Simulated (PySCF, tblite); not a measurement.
# C5H10BFSi: geometry, infrared bands and NMR shifts

Wanted: the infrared bands and NMR shifts of C5H10BFSi (`B[Si@@H]1CCC=C[C@@H]1F`), by calculation.

The runs use tblite 0.8.0 and PySCF 2.14.0, with density-fitted response routines of our own; the level of theory stands in each step. All values are computed, except where a source is named. Atoms are numbered from 0 throughout.

### 1 The starting structure

18 atoms, charge 0, multiplicity 1; geometry from: force field or distance geometry start.

Bonds of the start (Å): B0–Si1 1.94, Si1–C2 1.87, C2–C3 1.55, C3–C4 1.50, C4–C5 1.34, C5–C6 1.51, C6–F7 1.39, C6–Si1 1.87, B0–H8 1.18, B0–H9 1.18, Si1–H10 1.48, C2–H11 1.11, C2–H12 1.10, C3–H13 1.12, C3–H14 1.11, C4–H15 1.08, C5–H16 1.09, C6–H17 1.12.

### 2 Relaxing the molecule with GFN2-xTB

Job settings and geometry (Å):

```
{"job": {"kind": "relax", "xc": "GFN2-xTB", "basis": "xTB"}, "charge": 0, "multiplicity": 1}
B      2.550700     0.303400    -0.651200
Si     1.109800    -0.132900     0.579000
C      0.039000    -1.486700    -0.144800
C     -1.453300    -1.116600     0.010100
C     -1.767000     0.223900    -0.577200
C     -1.104300     1.337300    -0.225100
C     -0.032600     1.328200     0.839200
F      0.693100     2.509700     0.818500
H      3.335700    -0.520000    -0.957700
H      2.606200     1.391200    -1.104600
H      1.669000    -0.566500     1.878400
H      0.242100    -2.448800     0.362500
H      0.261200    -1.589700    -1.218200
H     -1.715500    -1.118200     1.095200
H     -2.075500    -1.891100    -0.477600
H     -2.521600     0.291700    -1.352000
H     -1.326200     2.276400    -0.722100
H     -0.519500     1.215200     1.836000
```

Run with:

```bash
$ OMP_NUM_THREADS=1 python probes_run.py task.json out
```

This one command runs all jobs of the session in turn.

The log of the run:

```text
step      E/eV     max force
  0    -637.55204    1.889
  1    -637.64855    0.796
  2    -637.68575    0.616
  3    -637.70547    0.411
  4    -637.73032    0.343
  5    -637.74247    0.302
  6    -637.75320    0.254
  7    -637.75991    0.219
  8    -637.76476    0.141
  9    -637.76748    0.123
 10    -637.76902    0.096
 11    -637.77014    0.089
 12    -637.77129    0.088
 13    -637.77233    0.090
 14    -637.77308    0.077
 15    -637.77367    0.060
 16    -637.77433    0.072
 17    -637.77510    0.081
 18    -637.77573    0.064
 19    -637.77611    0.044
 20    -637.77638    0.039
 21    -637.77673    0.059
 22    -637.77724    0.085
 23    -637.77786    0.078
 24    -637.77843    0.061
 25    -637.77890    0.048
 26    -637.77940    0.071
 27    -637.78007    0.098
 28    -637.78094    0.097
 29    -637.78194    0.081
 30    -637.78296    0.082
 31    -637.78382    0.077
 32    -637.78446    0.071
 33    -637.78491    0.047
 34    -637.78529    0.050
 35    -637.78573    0.064
 36    -637.78626    0.056
 37    -637.78686    0.057
 38    -637.78748    0.056
 39    -637.78810    0.061
 40    -637.78873    0.064
 41    -637.78944    0.068
 42    -637.79024    0.069
 43    -637.79110    0.074
 44    -637.79200    0.074
 45    -637.79280    0.075
 46    -637.79139    0.182
 47    -637.79398    0.075
 48    -637.79456    0.071
 49    -637.79653    0.112
 50    -637.79786    0.100
 51    -637.79996    0.109
 52    -637.80125    0.115
 53    -637.80299    0.097
 54    -637.80468    0.084
 55    -637.80848    0.113
 56    -637.81054    0.110
 57    -637.81316    0.112
 58    -637.81278    0.251
 59    -637.81564    0.067
 60    -637.81643    0.054
 61    -637.81867    0.093
 62    -637.81938    0.073
 63    -637.82067    0.058
 64    -637.82127    0.067
 65    -637.82205    0.059
 66    -637.82277    0.051
 67    -637.82331    0.064
 68    -637.82377    0.057
 69    -637.82424    0.047
 70    -637.82488    0.056
 71    -637.82509    0.049
 72    -637.82547    0.050
 73    -637.82581    0.050
 74    -637.82621    0.036
 75    -637.82651    0.041
 76    -637.82678    0.040
 77    -637.82706    0.043
 78    -637.82738    0.034
 79    -637.82770    0.039
 80    -637.82786    0.032
 81    -637.82801    0.028
 82    -637.82826    0.028
 83    -637.82850    0.029
 84    -637.82873    0.030
 85    -637.82890    0.029
 86    -637.82901    0.022
 87    -637.82906    0.017
 88    -637.82909    0.020
 89    -637.82912    0.012
 90    -637.82917    0.008
```

Step by step: (not every step is listed)

| step | energy from step 0 (eV) | largest force (eV/Å) |
| --- | --- | --- |
| 0 | 0.0000 | 1.8891 |
| 1 | -0.0965 | 0.7958 |
| 2 | -0.1337 | 0.6160 |
| 3 | -0.1534 | 0.4113 |
| 4 | -0.1783 | 0.3434 |
| 5 | -0.1904 | 0.3022 |
| 6 | -0.2012 | 0.2545 |
| 7 | -0.2079 | 0.2193 |
| 8 | -0.2127 | 0.1405 |
| 15 | -0.2216 | 0.0601 |
| 22 | -0.2252 | 0.0846 |
| 29 | -0.2299 | 0.0815 |
| 36 | -0.2342 | 0.0562 |
| 43 | -0.2391 | 0.0737 |
| 50 | -0.2458 | 0.0998 |
| 57 | -0.2611 | 0.1121 |
| 64 | -0.2692 | 0.0674 |
| 71 | -0.2731 | 0.0494 |
| 78 | -0.2753 | 0.0344 |
| 85 | -0.2769 | 0.0289 |
| 86 | -0.2770 | 0.0221 |
| 87 | -0.2770 | 0.0168 |
| 88 | -0.2770 | 0.0196 |
| 89 | -0.2771 | 0.0124 |
| 90 | -0.2771 | 0.0083 |

Distances of close pairs at the start and the end, largest changes first:

| bond | before (Å) | after (Å) | change (Å) |
| --- | --- | --- | --- |
| Si1–C6 | 1.873 | 1.957 | +0.085 |
| Si1–C2 | 1.872 | 1.921 | +0.050 |
| C5–C6 | 1.510 | 1.483 | -0.027 |
| C3–H13 | 1.116 | 1.094 | -0.023 |
| C6–H17 | 1.115 | 1.097 | -0.018 |
| C2–H11 | 1.106 | 1.090 | -0.017 |
| C4–C5 | 1.343 | 1.326 | -0.016 |
| C3–H14 | 1.107 | 1.092 | -0.015 |

The final coordinates are the input of the step that follows.

### 3 Infrared spectrum with GFN2-xTB

Job settings and geometry (Å):

```
{"job": {"kind": "ir", "xc": "GFN2-xTB", "basis": "xTB"}, "charge": 0, "multiplicity": 1}
B      2.608783     0.354311    -0.696462
Si     1.202940    -0.228326     0.521850
C     -0.034092    -1.513809    -0.191409
C     -1.492562    -1.082871     0.030885
C     -1.744269     0.265576    -0.567503
C     -1.052845     1.334459    -0.195401
C     -0.018666     1.262088     0.865008
F      0.672188     2.466803     0.947831
H      3.727472     0.389937    -0.362245
H      2.370552     0.688063    -1.791548
H      1.540853    -0.703629     1.885599
H      0.120161    -2.493925     0.259402
H      0.125668    -1.636914    -1.263998
H     -1.685989    -1.050910     1.106850
H     -2.167498    -1.819370    -0.409337
H     -2.493908     0.341772    -1.340825
H     -1.197899     2.299775    -0.657991
H     -0.489647     1.133289     1.847638
```

The log of the run:

```text
mode    cm-1     km/mol
  1      49.5      0.81
  2      96.5      0.54
  3     132.8      2.36
  4     151.7      1.06
  5     210.9      1.43
  6     273.7      3.93
  7     282.8     15.53
  8     342.6      3.72
  9     365.7      4.55
 10     495.9      6.54
 11     602.1      5.78
 12     602.6     46.21
 13     619.8     45.78
 14     655.5      6.78
 15     677.2    103.10
 16     695.7     49.84
 17     723.9     55.28
 18     743.1      8.78
 19     769.8     11.41
 20     802.6     49.05
 21     894.2      0.72
 22     945.8      2.35
 23     960.0     28.64
 24    1017.2     34.86
 25    1053.5     22.97
 26    1096.0      2.77
 27    1110.2     39.41
 28    1134.5      6.12
 29    1171.9      6.69
 30    1182.5     23.43
 31    1217.9      0.30
 32    1258.9     10.63
 33    1283.2      0.46
 34    1313.2      0.67
 35    1349.4      2.40
 36    1480.2      0.68
 37    1491.2      0.31
 38    1697.7      8.14
 39    2109.3    375.37
 40    2650.5     52.88
 41    2687.3     97.57
 42    2876.2     31.02
 43    2943.8     21.98
 44    2973.7     56.83
 45    2977.1     39.57
 46    2994.6     32.39
 47    3072.5     13.41
 48    3087.5     57.31
```

Which atoms move in the most intense modes:

| cm⁻¹ | km/mol | atoms |
| --- | --- | --- |
| 677 | 103.1 | H10 26 %, Si1 13 % |
| 696 | 49.8 | H10 36 %, H9 26 %, B0 21 % |
| 724 | 55.3 | Si1 25 %, B0 21 %, H8 17 % |
| 2109 | 375.4 | H10 97 % |
| 2650 | 52.9 | H9 67 %, H8 28 % |
| 2687 | 97.6 | H8 64 %, H9 25 %, B0 11 % |
| 2974 | 56.8 | H12 78 %, H11 10 % |
| 3088 | 57.3 | H16 50 %, H15 42 % |

### 4 Shielding tensors: PBE0/pcSseg-1

Settings changed since step 3:

```diff
@@ -1,2 +1,2 @@
-{"job": {"kind": "ir", "xc": "GFN2-xTB", "basis": "xTB"}, "charge": 0, "multiplicity": 1}
+{"job": {"kind": "nmr", "xc": "PBE0", "basis": "pcSseg-1"}, "charge": 0, "multiplicity": 1}
 B      2.608783     0.354311    -0.696462
```

Method: GIAO PBE0/pcSseg-1 NMR shielding, non-relativistic, gas phase.

The log of the run:

```text
coarse grid: 15432 points
cycle   1  E = -610.0127535761  dE =  8.137e-01  |g| = 5.371e-01  |ddm| = 3.798e+00
cycle   2  E = -609.9849018585  dE =  2.785e-02  |g| = 6.940e-01  |ddm| = 9.754e-01
cycle   3  E = -610.0717089301  dE = -8.681e-02  |g| = 7.430e-02  |ddm| = 5.777e-01
cycle   4  E = -610.0725449571  dE = -8.360e-04  |g| = 4.372e-02  |ddm| = 9.763e-02
cycle   5  E = -610.0730099633  dE = -4.650e-04  |g| = 9.270e-03  |ddm| = 4.302e-02
cycle   6  E = -610.0730280514  dE = -1.809e-05  |g| = 3.652e-03  |ddm| = 1.068e-02
cycle   7  E = -610.0730312356  dE = -3.184e-06  |g| = 6.270e-04  |ddm| = 4.032e-03
final grid: 144504 points
cycle   8  E = -610.1270660026  dE = -4.472e-05  |g| = 8.823e-03  |ddm| = 2.999e-02
cycle   9  E = -610.1270526851  dE =  1.332e-05  |g| = 1.199e-02  |ddm| = 1.846e-02
cycle  10  E = -610.1270853535  dE = -3.267e-05  |g| = 1.197e-03  |ddm| = 1.083e-02
cycle  11  E = -610.1270856466  dE = -2.931e-07  |g| = 2.789e-04  |ddm| = 1.379e-03
cycle  12  E = -610.1270856590  dE = -1.237e-08  |g| = 7.160e-05  |ddm| = 2.902e-04
cycle  13  E = -610.1270856603  dE = -1.293e-09  |g| = 2.266e-05  |ddm| = 9.864e-05
cycle  14  E = -610.1270856604  dE = -1.257e-10  |g| = 8.524e-06  |ddm| = 2.828e-05
converged SCF energy = -610.1270856604

GIAO shielding tensors (ppm)
atom      isotropic    diamagn.    paramagn.     s11        s22        s33       span
  0 B      -19.290     196.261    -215.551   -147.422    -60.831    150.384    297.807
  1 Si     401.102     880.170    -479.068    380.266    389.844    433.195     52.929
  2 C      176.806     252.251     -75.445    164.161    176.819    189.439     25.278
  3 C      160.463     248.304     -87.841    147.479    164.099    169.812     22.333
  4 C       51.997     256.427    -204.430    -54.209     50.353    159.845    214.054
  5 C       43.914     254.915    -211.001    -62.181     57.059    136.866    199.047
  6 C       90.942     248.881    -157.939     51.108     77.065    144.652     93.544
  7 F      421.482     473.941     -52.460    379.289    436.631    448.524     69.235
  8 H       20.898      28.925      -8.028      7.914     26.487     28.292     20.378
  9 H       20.885      29.730      -8.845      5.951     27.990     28.715     22.763
 10 H       27.179      29.178      -1.999     23.773     24.930     32.834      9.060
 11 H       30.814      30.516       0.298     25.554     28.293     38.595     13.041
 12 H       31.011      31.693      -0.682     26.270     28.357     38.406     12.136
 13 H       30.135      30.813      -0.679     26.701     27.070     36.633      9.933
 14 H       29.041      29.907      -0.866     24.053     27.298     35.770     11.717
 15 H       25.445      31.200      -5.755     23.029     26.397     26.909      3.880
 16 H       25.017      31.240      -6.223     23.579     24.864     26.609      3.030
 17 H       26.029      30.247      -4.218     22.977     27.385     27.726      4.749
```

Run time: 91 s. Hardware: 1 thread of AMD EPYC, shared host; peak memory 0.9 GiB.

Shifts follow as δ = σ(reference) − σ, with reference shieldings (ppm) from runs at the same level and on the same kind of geometry: ¹H TMS 31.72, ¹³C TMS 186.9, ²⁹Si TMS 349.2, ¹⁹F CFCl3 170.9, ¹¹B BF3·OEt2 100.1. The references are single molecules in the gas phase. Atoms listed in one row are averaged.

| atoms | environment | σ (ppm) | δ (ppm) | δ scaled to CDCl3 |
| --- | --- | --- | --- | --- |
| C5 | alkene CH | 43.9 | 143.0 | 137.7 |
| C4 | alkene CH | 52.0 | 134.9 | 129.8 |
| C6 | allylic sp3 CH bonded to F and Si | 90.9 | 96.0 | 91.8 |
| C3 | allylic sp3 CH2 | 160.5 | 26.5 | 23.9 |
| C2 | sp3 CH2 bonded to Si | 176.8 | 10.1 | 8.0 |
| H8, H9 | hydrogen on a boron bonded to Si | 20.89 | 10.83 | – |
| H16 | hydrogen on an alkene CH | 25.02 | 6.70 | 6.42 |
| H15 | hydrogen on an alkene CH | 25.45 | 6.27 | 6.02 |
| H17 | hydrogen on an allylic sp3 CH bonded to F and Si | 26.03 | 5.69 | 5.47 |
| H10 | hydrogen on a silicon bonded to 2 C, B, in a 6-membered ring | 27.18 | 4.54 | – |
| H14 | hydrogen on an allylic sp3 CH2 | 29.04 | 2.68 | 2.63 |
| H13 | hydrogen on an allylic sp3 CH2 | 30.13 | 1.58 | 1.60 |
| H11 | hydrogen on an sp3 CH2 bonded to Si | 30.81 | 0.90 | 0.96 |
| H12 | hydrogen on an sp3 CH2 bonded to Si | 31.01 | 0.71 | 0.77 |
| B0 | boron bonded to Si, 2 H | -19.3 | 119.4 | – |
| Si1 | silicon bonded to 2 C, B, H, in a 6-membered ring | 401.1 | -51.9 | – |
| F7 | fluorine on an sp3 carbon | 421.5 | -250.5 | – |

The scaled column applies a straight-line fit of computed shieldings to shifts measured in CDCl3, and one for carbons that bear F (root-mean-square error 0.16 ppm for H, 1.9 ppm for C).

Charges from the same density, by scheme (e):

| atoms | Mulliken | IAO | Hirshfeld | ESP fit |
| --- | --- | --- | --- | --- |
| B0 | -0.13 | -0.20 | 0.09 | 0.35 |
| Si1 | 0.62 | 0.72 | 0.28 | 0.15 |
| C2 | -0.53 | -0.52 | -0.15 | -0.09 |
| C3 | -0.19 | -0.26 | -0.07 | -0.03 |
| C4 | -0.16 | -0.17 | -0.05 | -0.23 |
| C5 | -0.17 | -0.17 | -0.06 | -0.31 |
| C6 | -0.04 | -0.06 | -0.02 | 0.23 |
| F7 | -0.35 | -0.33 | -0.13 | -0.27 |

Mayer bond orders: B0–Si1 1.00, Si1–C2 0.89, C2–C3 1.04, C3–C4 1.05, C4–C5 1.87, C5–C6 1.04, C6–F7 0.82, C6–Si1 0.83.

Ring of atoms Si1, C2, C3, C4, C5, C6: NICS(0) -2.8, NICS(1) -3.8, NICS(1)zz -2.2 ppm.

The fields below are evaluated on a grid from the run's orbitals.

Frontier orbitals at PBE0/pcSseg-1, with the share of their density that lies nearest to each atom:

| orbital | energy (eV) | lies on |
| --- | --- | --- |
| HOMO | -6.99 | C4 29 %; C5 23 %; C6 10 % |
| LUMO | -2.58 | B0 53 %; H8, H9 about 12 % each; Si1 7 % |

ELF in a plane through or near 5 of the atoms.

Values, 10 rows by 14 columns:
```
0.00 0.00 0.00 0.00 0.00 0.00 0.00 0.00 0.00 0.00 0.00 0.00 0.00 0.00
0.00 0.00 0.00 0.00 0.00 0.00 0.00 0.00 0.00 0.00 0.00 0.00 0.00 0.00
0.00 0.00 0.00 0.00 0.05 0.53 0.25 0.29 0.40 0.13 0.01 0.00 0.00 0.00
0.00 0.00 0.00 0.00 0.06 0.54 0.18 0.70 0.67 0.61 0.20 0.00 0.00 0.00
0.00 0.00 0.13 0.15 0.11 0.19 0.63 0.54 0.72 0.61 0.19 0.00 0.00 0.00
0.00 0.02 1.00 0.99 0.59 0.76 0.13 0.20 0.67 0.62 0.20 0.01 0.00 0.00
0.00 0.01 0.95 0.96 0.42 0.65 0.82 0.46 0.82 0.93 1.00 0.14 0.00 0.00
0.00 0.00 0.01 0.02 0.01 0.03 0.14 0.84 0.55 0.04 0.36 0.00 0.00 0.00
0.00 0.00 0.00 0.00 0.00 0.00 0.02 0.41 0.17 0.00 0.00 0.00 0.00 0.00
0.00 0.00 0.00 0.00 0.00 0.00 0.00 0.00 0.00 0.00 0.00 0.00 0.00 0.00
```
The map spans 12.6 Å across and 10.1 Å up, centred on the molecule. Atoms in the plane (x, y in Å): C2 (0.4, -1.5), C3 (1.7, -0.7), C5 (0.7, 1.5), H8 (-3.7, -0.6), H14 (2.6, -1.2).

On the surface of density 0.002 e/bohr³ the electrostatic potential runs from -1.08 V near F7 to 1.64 V near B0.

### 5 What came out

| quantity | value |
| --- | --- |
| strongest single infrared mode (GFN2-xTB) | 2109 cm⁻¹, 375 km/mol |
| zero-point energy (GFN2-xTB) | 84.8 kcal/mol |
| ¹³C shifts against TMS (PBE0/pcSseg-1) | 143.0, 134.9, 96.0, 26.5, 10.1 ppm |
| ¹H shifts against TMS (PBE0/pcSseg-1) | 10.83, 6.70, 6.27, 5.69, 4.54, 2.68, 1.58, 0.90, 0.71 ppm |
| ¹¹B shifts against BF3·OEt2 (PBE0/pcSseg-1) | 119.4 ppm |
| ²⁹Si shifts against TMS (PBE0/pcSseg-1) | -51.9 ppm |
| ¹⁹F shifts against CFCl3 (PBE0/pcSseg-1) | -250.5 ppm |
| surface potential, least and greatest | -1.08 V and 1.64 V |

Over 90 steps the energy fell by 0.277 eV; of the bonded pairs, Si1–C6 changed most, 1.873 to 1.957 Å. All 48 modes are real, so the xTB geometry is a minimum. The strongest single mode, at 2109 cm⁻¹, moves mainly H10. Unscaled tight-binding wavenumbers are off by several per cent, some by more. Its intensities can rank the bands wrongly. At PBE0/pcSseg-1: The widest tensor belongs to B0: span 298 ppm, with a paramagnetic part of -216 ppm. At PBE0/pcSseg-1, counted by nearest atom on the grid, the HOMO lies on C4 29 %; C5 23 %, the LUMO on B0 53 %; H8, H9 about 12 % each.
